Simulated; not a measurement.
**BClF2: molecular dynamics**

Aim: follow the molecule's vibrations and see whether its bonds hold. The start is relaxed first. Runs: 100 steps of 1 fs under a Nosé-Hoover thermostat at 1000 K; 100 steps of 1 fs under a Langevin thermostat at 500 K; 100 steps of 1 fs under a Nosé-Hoover thermostat at 200 K. SMILES of the start: FB(F)Cl.

All numbers below are computed with an electronic-structure code (RKS BLYP-D4/cc-pVDZ).

## (1) The system as given

Bond lengths: B1–F2 1.320 Å, B1–Cl3 1.860 Å, B1–F4 1.320 Å. Angles: F2–B1–Cl3 120.0°, F2–B1–F4 120.0°, Cl3–B1–F4 120.0°.

Coordinates:

```xyz
4

B     0.0000    0.0000    0.0000
F     0.0000    0.0000    1.3200
Cl    1.6108    0.0000   -0.9300
F    -1.1431    0.0000   -0.6600
```

## (2) Relaxing the start

input.yaml reads:

```yaml
crystal:
  periodic: [false, false, false]
  atoms:
    - { symbol: B, position_ang: [0.0, 0.0, 0.0] }
    - { symbol: F, position_ang: [0.0, 0.0, 1.32] }
    - { symbol: Cl, position_ang: [1.6108, 0.0, -0.93] }
    - { symbol: F, position_ang: [-1.1431, 0.0, -0.66] }
basis:
  gaussian: { orbitals: cc-pVDZ }
hamiltonian:
  xc: blyp
  dispersion: d4
relax:
  f_tol: 0.02
  max_steps: 40
```

Run with:

```
$ dft run input.yaml --threads 1 --pin off --max-ram 2048MiB --backend cpu --events-out ev --progress --plain --runs-dir out
```

What it wrote (excerpt; [...] marks lines left out):

```text
Warning: RAYON_NUM_THREADS=1 ignored (pool sized by the plan → 1); use --threads N
[...]
Functional definition: BLYP
[...]
690 factors; their error is unknown
[...]
mean field -18636.34167516 eV, -684.8729243959 hartree, gradient 5.0e-6 eV, S^2 0.000000; 0 other end points of the search recorded, 0 dependent functions left out
[...]
reference -18636.34191084 eV, -684.8729330570 hartree; 20, 20 occupied and 40, 40 virtual orbitals, 690 factors
relax step   1: F+E_penalty+E_count = -18636.48872863 eV  Δ(F+E_penalty+E_count) = +0.000e0 eV  max|allowed force component| = 1.580e0 eV/Å  Δτ_max = 0.0000 Å  (26 SCF iters, accepted)
[...]
relax step   4: F+E_penalty+E_count = -18636.57302335 eV  Δ(F+E_penalty+E_count) = -1.864e-2 eV  max|allowed force component| = 4.123e-2 eV/Å  Δτ_max = 0.0267 Å  (26 SCF iters, accepted)
[...]
relax step   5: F+E_penalty+E_count = -18636.57307783 eV  Δ(F+E_penalty+E_count) = -5.448e-5 eV  max|allowed force component| = 1.175e-3 eV/Å  Δτ_max = 0.0018 Å  (19 SCF iters, accepted)
690 factors; their error is unknown
mean field -18636.42468905 eV, -684.8759751001 hartree, gradient 3.5e-5 eV, S^2 0.000000; 1 other end points of the search recorded, 0 dependent functions left out
[...]
reference -18636.42492377 eV, -684.8759837261 hartree; 20, 20 occupied and 40, 40 virtual orbitals, 690 factors
Total energy: -18636.57331256 eV, -684.8814369133 hartree
Atom 0 at     0.026639    -0.000000    -0.015373 Å, force    -0.001150     0.000000     0.000628 eV/Å
Atom 1 at     0.017249     0.000000     1.319334 Å, force     0.000124    -0.000000    -0.001175 eV/Å
Atom 2 at     1.557752     0.000000    -0.899356 Å, force    -0.000061     0.000000     0.000047 eV/Å
Atom 3 at    -1.133940     0.000000    -0.674605 Å, force     0.001086     0.000000     0.000499 eV/Å
Dipole moment:     0.017775     0.000000    -0.010261 e Å
```

Run time: 5.4 s. Hardware: 1 thread of Arm Neoverse V2, shared host; peak memory 0.1 GiB.

Relaxation path:

| step | energy from step 1 (eV) | largest force component (eV/Å) |
| --- | --- | --- |
| 1 | 0.0000 | 1.5798 |
| 2 | -0.0599 | 1.0145 |
| 3 | -0.0657 | 0.6659 |
| 4 | -0.0843 | 0.0412 |
| 5 | -0.0843 | 0.0012 |

Step 1 is the start.

After: Bond lengths: B1–F2 1.335 Å, B1–Cl3 1.768 Å, B1–F4 1.335 Å. Angles: F2–B1–Cl3 120.4°, F2–B1–F4 119.2°, Cl3–B1–F4 120.4°.

## (3) Run 1

100 steps of 1 fs under a Nosé-Hoover thermostat at 1000 K, from the relaxed start.

input.yaml reads:

```yaml
crystal:
  periodic: [false, false, false]
  atoms:
    - { symbol: B, position_ang: [0.026639, 0.0, -0.015373] }
    - { symbol: F, position_ang: [0.017249, 0.0, 1.319334] }
    - { symbol: Cl, position_ang: [1.557752, 0.0, -0.899356] }
    - { symbol: F, position_ang: [-1.13394, 0.0, -0.674605] }
basis:
  gaussian: { orbitals: cc-pVDZ }
hamiltonian:
  xc: blyp
  dispersion: d4
md:
  timestep: 1.0
  n_steps: 100
  ensemble: nvt_nose_hoover
  temperature: 1000.0
  initial_velocities: maxwell_boltzmann
  seed: 424696
```

Run with:

```
$ dft run input.yaml --threads 1 --pin off --max-ram 2048MiB --backend cpu --events-out ev --progress --plain --runs-dir out
```

What it wrote (excerpt; [...] marks lines left out):

```text
Warning: RAYON_NUM_THREADS=1 ignored (pool sized by the plan → 1); use --threads N
[...]
[... 1 set-up line as earlier in the session ...]
[...]
690 factors; their error is unknown
[...]
mean field -18636.42468904 eV, -684.8759751000 hartree, gradient 8.4e-6 eV, S^2 0.000000; 0 other end points of the search recorded, 0 dependent functions left out
[...]
reference -18636.42492377 eV, -684.8759837259 hartree; 20, 20 occupied and 40, 40 virtual orbitals, 690 factors
md step     0: t =     0.00 fs  T =  1000.0 K  F+E_penalty+E_count = -18636.57307783 eV  E_kin = 0.258520 eV  conserved = -18636.31455783 eV  (25 SCF iters)
[...]
md step    13: t =    13.00 fs  T =   112.6 K  F+E_penalty+E_count = -18636.34263882 eV  E_kin = 0.029118 eV  conserved = -18636.31384733 eV  (25 SCF iters)
[...]
md step    26: t =    26.00 fs  T =   831.7 K  F+E_penalty+E_count = -18636.52602010 eV  E_kin = 0.215000 eV  conserved = -18636.31442282 eV  (24 SCF iters)
[...]
md step    39: t =    39.00 fs  T =   323.3 K  F+E_penalty+E_count = -18636.38682776 eV  E_kin = 0.083578 eV  conserved = -18636.31391237 eV  (25 SCF iters)
[...]
md step    50: t =    50.00 fs  T =   517.2 K  F+E_penalty+E_count = -18636.43315388 eV  E_kin = 0.133697 eV  conserved = -18636.31406229 eV  (24 SCF iters)
md step    51: t =    51.00 fs  T =   581.5 K  F+E_penalty+E_count = -18636.44895455 eV  E_kin = 0.150325 eV  conserved = -18636.31403783 eV  (27 SCF iters)
```

## (4) More of the same log: dynamics from the start

Output, continued (excerpt; [...] marks lines left out):

```text
md step    52: t =    52.00 fs  T =   647.5 K  F+E_penalty+E_count = -18636.46508200 eV  E_kin = 0.167382 eV  conserved = -18636.31402442 eV  (27 SCF iters)
[...]
md step    64: t =    64.00 fs  T =   486.7 K  F+E_penalty+E_count = -18636.40802344 eV  E_kin = 0.125816 eV  conserved = -18636.31386669 eV  (27 SCF iters)
[...]
md step    76: t =    76.00 fs  T =   389.1 K  F+E_penalty+E_count = -18636.37563882 eV  E_kin = 0.100595 eV  conserved = -18636.31395551 eV  (27 SCF iters)
[...]
md step    88: t =    88.00 fs  T =  1017.3 K  F+E_penalty+E_count = -18636.51327727 eV  E_kin = 0.262994 eV  conserved = -18636.31433275 eV  (25 SCF iters, 3 dispersion substeps)
[...]
md step    99: t =    99.00 fs  T =   413.4 K  F+E_penalty+E_count = -18636.33852288 eV  E_kin = 0.106865 eV  conserved = -18636.31417664 eV  (25 SCF iters, 3 dispersion substeps)
[...]
md step   100: t =   100.00 fs  T =   365.5 K  F+E_penalty+E_count = -18636.32487585 eV  E_kin = 0.094496 eV  conserved = -18636.31408217 eV  (24 SCF iters, 3 dispersion substeps)
Total energy: -18636.32511228 eV, -684.8723157215 hartree
Atom 0 at    -0.003802    -0.161125    -0.010769 Å, force     0.957049     2.143008     0.482765 eV/Å
Atom 1 at     0.062937     0.035794     1.329236 Å, force    -0.603344    -0.833268    -0.632022 eV/Å
Atom 2 at     1.531707     0.013376    -0.885418 Å, force     0.217757    -0.600525    -0.147321 eV/Å
Atom 3 at    -1.113708     0.030928    -0.713134 Å, force    -0.571463    -0.709215     0.296579 eV/Å
Dipole moment:    -0.044271    -0.109858    -0.002464 e Å
```

Run time: 85 s. Hardware: 1 thread of Arm Neoverse V2, shared host; peak memory 0.098 GiB.

## (5) The trajectory

The trajectory, every 4 steps (energies from step 0):

| time (fs) | T (K) | potential energy change (meV/atom) | conserved energy change (meV/atom) |
| --- | --- | --- | --- |
| 0.0 | 1000 | 0.0 | 0.00 |
| 4.0 | 792 | 13.5 | 0.08 |
| 8.0 | 415 | 38.0 | 0.15 |
| 12.0 | 150 | 55.2 | 0.17 |
| 16.0 | 94 | 58.9 | 0.20 |
| 20.0 | 332 | 43.5 | 0.17 |
| 24.0 | 718 | 18.9 | 0.04 |
| 28.0 | 864 | 10.0 | 0.06 |
| 32.0 | 770 | 16.8 | 0.09 |
| 36.0 | 537 | 32.4 | 0.11 |
| 40.0 | 264 | 50.5 | 0.18 |
| 44.0 | 195 | 55.2 | 0.20 |
| 48.0 | 390 | 42.9 | 0.13 |
| 52.0 | 647 | 27.0 | 0.13 |
| 56.0 | 902 | 11.7 | 0.04 |
| 60.0 | 868 | 15.3 | 0.02 |
| 64.0 | 487 | 41.3 | 0.17 |
| 68.0 | 224 | 58.9 | 0.23 |
| 72.0 | 277 | 55.9 | 0.13 |
| 76.0 | 389 | 49.4 | 0.15 |
| 80.0 | 641 | 34.3 | 0.21 |
| 84.0 | 1101 | 6.6 | -0.05 |
| 88.0 | 1017 | 15.0 | 0.06 |
| 92.0 | 617 | 43.2 | 0.24 |
| 96.0 | 481 | 53.3 | 0.14 |
| 100.0 | 366 | 62.1 | 0.12 |

time (fs), T (K) and a bar:
```
      0.0       1000 ###########################
      4.0        792 #####################
      9.0        333 #######
     13.0        113 
     17.0        124 
     22.0        533 #############
     26.0        832 ######################
     30.0        836 ######################
     35.0        606 ###############
     39.0        323 ######
     43.0        183 ##
     48.0        390 ########
     52.0        647 ################
     57.0        936 #########################
     61.0        791 #####################
     65.0        392 ########
     70.0        222 ###
     74.0        339 #######
     78.0        468 ###########
     83.0       1011 ###########################
     87.0       1099 ##############################
     91.0        701 ##################
     96.0        481 ###########
    100.0        366 ########
```

## (6) Positions and forces

Positions (Å) and forces (eV/Å):

```xyz
4
time_fs=12.0 T=150 dE=0.2208
B     0.011    0.156   -0.003    0.083   -2.177    0.052
F     0.046   -0.031    1.339   -0.400    0.808   -0.773
Cl    1.542   -0.013   -0.894    0.043    0.579    0.029
F    -1.124   -0.033   -0.712    0.274    0.791    0.692
4
time_fs=25.0 T=785 dE=0.0584
B     0.017    0.060   -0.006    0.500   -0.753   -0.032
F     0.047   -0.010    1.322   -0.375    0.277    0.208
Cl    1.528   -0.006   -0.888    0.612    0.214   -0.276
F    -1.103   -0.013   -0.705   -0.737    0.261    0.100
4
time_fs=38.0 T=391 dE=0.1682
B     0.049   -0.139   -0.014   -1.112    1.868   -0.046
F     0.020    0.030    1.312    0.067   -0.668    0.134
Cl    1.542    0.011   -0.894    0.661   -0.469   -0.318
F    -1.120    0.029   -0.678    0.385   -0.732    0.231
4
time_fs=50.0 T=517 dE=0.1399
B     0.005   -0.118   -0.013    1.270    1.503   -0.004
F    -0.005    0.026    1.312    0.172   -0.552    0.233
Cl    1.578    0.010   -0.910   -0.744   -0.464    0.399
F    -1.137    0.023   -0.648   -0.699   -0.487   -0.627
4
time_fs=62.0 T=695 dE=0.1088
B     0.045    0.078   -0.024   -1.217   -1.128    0.153
F    -0.016   -0.013    1.325    0.447    0.403   -0.655
Cl    1.591   -0.007   -0.915   -0.601    0.285    0.310
F    -1.174   -0.018   -0.647    1.371    0.440    0.193
4
time_fs=75.0 T=365 dE=0.2028
B     0.001    0.149   -0.018    1.289   -1.883   -0.013
F     0.004   -0.027    1.301    0.113    0.686    0.385
Cl    1.576   -0.015   -0.904   -0.690    0.584    0.288
F    -1.141   -0.030   -0.646   -0.713    0.613   -0.660
4
time_fs=88.0 T=1017 dE=0.0598
B     0.058   -0.032   -0.021   -1.887    0.428   -0.179
F     0.038    0.009    1.304   -0.056   -0.147    0.451
Cl    1.537    0.001   -0.884    1.181   -0.102   -0.717
F    -1.133    0.007   -0.685    0.762   -0.179    0.445
4
time_fs=100.0 T=366 dE=0.2482
B    -0.004   -0.161   -0.011    0.957    2.143    0.483
F     0.063    0.036    1.329   -0.603   -0.833   -0.632
Cl    1.532    0.013   -0.885    0.218   -0.601   -0.147
F    -1.114    0.031   -0.713   -0.572   -0.709    0.297
```

On run 1: Against a set 1000 K the second half averages 624 K with a spread of 270 K; 36 meV/atom has gone into potential energy, and a thermostat that acts over some 100 fs has not made it up in 100 fs. The conserved energy strays from its start by at most 0.24 meV/atom, 0.7 % of the mean kinetic energy, so a step of 1 fs is short enough over this time. No bond forms or breaks.

## (7) Run 2

100 steps of 1 fs under a Langevin thermostat at 500 K, from the relaxed start.

input.yaml: that of step 3 with these lines changed.

```diff
@@ -15,5 +15,6 @@
   n_steps: 100
-  ensemble: nvt_nose_hoover
-  temperature: 1000.0
+  ensemble: nvt_langevin
+  temperature: 500.0
   initial_velocities: maxwell_boltzmann
-  seed: 424696
+  seed: 73952
+  friction: 0.02
```

Run with:

```
$ dft run input.yaml --threads 1 --pin off --max-ram 2048MiB --backend cpu --events-out ev --progress --plain --runs-dir out
```

What it wrote (excerpt; [...] marks lines left out):

```text
Warning: RAYON_NUM_THREADS=1 ignored (pool sized by the plan → 1); use --threads N
[...]
[... 1 set-up line as earlier in the session ...]
[...]
690 factors; their error is unknown
[...]
mean field -18636.42468904 eV, -684.8759751000 hartree, gradient 8.4e-6 eV, S^2 0.000000; 0 other end points of the search recorded, 0 dependent functions left out
[...]
reference -18636.42492377 eV, -684.8759837259 hartree; 20, 20 occupied and 40, 40 virtual orbitals, 690 factors
md step     0: t =     0.00 fs  T =   375.0 K  F+E_penalty+E_count = -18636.57307783 eV  E_kin = 0.193890 eV  (25 SCF iters)
[...]
md step    12: t =    12.00 fs  T =   261.5 K  F+E_penalty+E_count = -18636.52493752 eV  E_kin = 0.135184 eV  (25 SCF iters)
[...]
md step    24: t =    24.00 fs  T =   289.6 K  F+E_penalty+E_count = -18636.45407680 eV  E_kin = 0.149716 eV  (26 SCF iters)
[...]
md step    36: t =    36.00 fs  T =   290.9 K  F+E_penalty+E_count = -18636.47182992 eV  E_kin = 0.150424 eV  (27 SCF iters)
[...]
md step    48: t =    48.00 fs  T =   314.3 K  F+E_penalty+E_count = -18636.51196999 eV  E_kin = 0.162519 eV  (25 SCF iters)
md step    49: t =    49.00 fs  T =   287.2 K  F+E_penalty+E_count = -18636.50178020 eV  E_kin = 0.148490 eV  (25 SCF iters)
md step    50: t =    50.00 fs  T =   262.1 K  F+E_penalty+E_count = -18636.49283777 eV  E_kin = 0.135509 eV  (25 SCF iters)
```

## (8) The output, continued: dynamics from the start

Output, continued (excerpt; [...] marks lines left out):

```text
md step    51: t =    51.00 fs  T =   256.5 K  F+E_penalty+E_count = -18636.48443255 eV  E_kin = 0.132599 eV  (25 SCF iters)
[...]
md step    63: t =    63.00 fs  T =    83.0 K  F+E_penalty+E_count = -18636.37829098 eV  E_kin = 0.042929 eV  (25 SCF iters)
[...]
md step    75: t =    75.00 fs  T =   422.0 K  F+E_penalty+E_count = -18636.48445780 eV  E_kin = 0.218204 eV  (25 SCF iters)
[...]
md step    87: t =    87.00 fs  T =   328.0 K  F+E_penalty+E_count = -18636.43197513 eV  E_kin = 0.169571 eV  (25 SCF iters)
[...]
md step    99: t =    99.00 fs  T =   540.3 K  F+E_penalty+E_count = -18636.50496471 eV  E_kin = 0.279336 eV  (25 SCF iters)
[...]
md step   100: t =   100.00 fs  T =   473.6 K  F+E_penalty+E_count = -18636.50467627 eV  E_kin = 0.244882 eV  (24 SCF iters)
Total energy: -18636.50491119 eV, -684.8789232095 hartree
Atom 0 at     0.061559     0.000872     0.026325 Å, force     0.331776    -0.502263    -2.306367 eV/Å
Atom 1 at     0.046932     0.299570     1.276781 Å, force     0.031499     0.531420     2.198196 eV/Å
Atom 2 at     1.626112     0.008879    -0.873456 Å, force    -0.641061    -0.039675     0.222337 eV/Å
Atom 3 at    -1.093127    -0.309685    -0.580884 Å, force     0.277786     0.010518    -0.114166 eV/Å
Dipole moment:    -0.010836     0.009485     0.046955 e Å
```

Run time: 86 s. Hardware: 1 thread of Arm Neoverse V2, shared host; peak memory 0.097 GiB.

(Continued in part 2 of 2.)
